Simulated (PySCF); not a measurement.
# BBrCl2 (bromodichloroborane): revPBE/cc-pVDZ

What is the vertical singlet–triplet gap of BBrCl2 (bromodichloroborane) at revPBE/cc-pVDZ? 

The calculation is run with PySCF 2.14.0.

2 further runs of the same task are left out: 2 set aside as unsound or not needed.

### Step 1. Starting point

The species is BBrCl2 (4 atoms), meant as a singlet with charge 0. SMILES: `ClB(Cl)Br`. The coordinates come from a PBE0-D4/def2-TZVP relaxation.

Bond lengths: Cl1–B2 1.735 Å, B2–Cl3 1.735 Å, B2–Br4 1.901 Å. Angles: Cl1–B2–Cl3 120.1°, Cl1–B2–Br4 119.9°, Cl3–B2–Br4 119.9°.

### Step 2. A single-point energy at revPBE/cc-pVDZ

run.py

```python
from pyscf import gto, dft

mol = gto.Mole()
mol.atom = '''
Cl       0.582100       0.666000       1.510800
B        0.037200      -0.038100       0.022100
Cl       0.444300      -1.679200      -0.365600
Br      -1.008100       0.991100      -1.187600
'''
mol.max_memory = 1860
mol.basis = 'cc-pvdz'
mol.verbose = 3
mol.charge = 0
mol.spin = 0
mol.build()

myscf = dft.RKS(mol)
myscf.xc = 'revpbe'
myscf.grids.level = 5
myscf.conv_tol = 1e-10
myscf.kernel()
if not myscf.converged:
    myscf = myscf.newton().run(myscf.mo_coeff, myscf.mo_occ)

e_final = myscf.e_tot
print('Final energy', e_final)
```

The run is started by

```console
$ OMP_NUM_THREADS=1 python run.py
```

What it wrote:

```text
converged SCF energy = -3519.10744993216
Final energy -3519.1074499321553
```

It took 13 s on 1 thread of Arm Neoverse V1, shared host; peak memory 0.41 GiB.

### Step 3. The triplet at the same level

job.py

```python
from pyscf import gto, dft

mol = gto.M(
    atom='''
Cl   0.582100   0.666000   1.510800
B    0.037200  -0.038100   0.022100
Cl   0.444300  -1.679200  -0.365600
Br  -1.008100   0.991100  -1.187600
''',
    max_memory=1860,
    verbose=3,
    basis='cc-pvdz',
    spin=2,
    charge=0,
)

myscf = dft.UKS(mol)
myscf.xc = 'revpbe'
myscf.conv_tol = 1e-10
myscf.grids.level = 5
myscf.kernel()
if not myscf.converged:
    myscf = myscf.newton().run(myscf.mo_coeff, myscf.mo_occ)

e_tot = myscf.e_tot
print(f'total energy: {e_tot:.8f} hartree')
```

The run is started by

```console
$ OMP_NUM_THREADS=1 python job.py
```

What it wrote:

```text
WARN: HOMO -0.0990503253261625 >= LUMO -0.296860078639465

WARN: HOMO -0.0388554065127291 >= LUMO -0.202013992966312

WARN: HOMO -0.0722534217200757 >= LUMO -0.265068022632369

WARN: HOMO -0.0827895228751763 >= LUMO -0.269849235236575

WARN: HOMO -0.087020587295576 >= LUMO -0.272267543357224

WARN: HOMO -0.0847296274067439 >= LUMO -0.271722157731798

WARN: HOMO -0.0846100292192469 >= LUMO -0.271191605513749

WARN: HOMO -0.0847134593190544 >= LUMO -0.271328617032911

WARN: HOMO -0.0847292805000983 >= LUMO -0.271323241563508

WARN: HOMO -0.0847387540219957 >= LUMO -0.27131881789151

WARN: HOMO -0.0847368159536357 >= LUMO -0.271321419137263

WARN: HOMO -0.0847368019866042 >= LUMO -0.271321275514712

WARN: HOMO -0.0847369009881891 >= LUMO -0.271321451472404

WARN: HOMO -0.0847370333717505 >= LUMO -0.271321525398802

WARN: HOMO -0.0847368740567387 >= LUMO -0.271321465830955

converged SCF energy = -3518.92865312793  <S^2> = 2.0038912  2S+1 = 3.002593
total energy: -3518.92865313 hartree
```

It took 31 s on 1 thread of Arm Neoverse V1, shared host; peak memory 0.42 GiB.

### Step 4. Summary of results

Level: revPBE/cc-pVDZ.

```
                                        quantity           value
                           singlet: total energy  -3519.10745 Eh
                          singlet: dipole moment          0.01 D
                            singlet: HOMO energy        -7.14 eV
                            singlet: LUMO energy        -2.41 eV
                          singlet: HOMO–LUMO gap         4.73 eV
                           triplet: total energy  -3518.92865 Eh
                          triplet: dipole moment          0.87 D
     triplet: HOMO energy (highest over α and β)        -2.31 eV
                                   triplet: ⟨S²⟩           2.004
vertical energy of the triplet above the singlet        4.865 eV
```

At this shape the triplet lies 4.87 eV (112 kcal/mol) above the singlet. Mulliken charges (triplet) run from -0.20 on B2 to +0.12 on Br4.
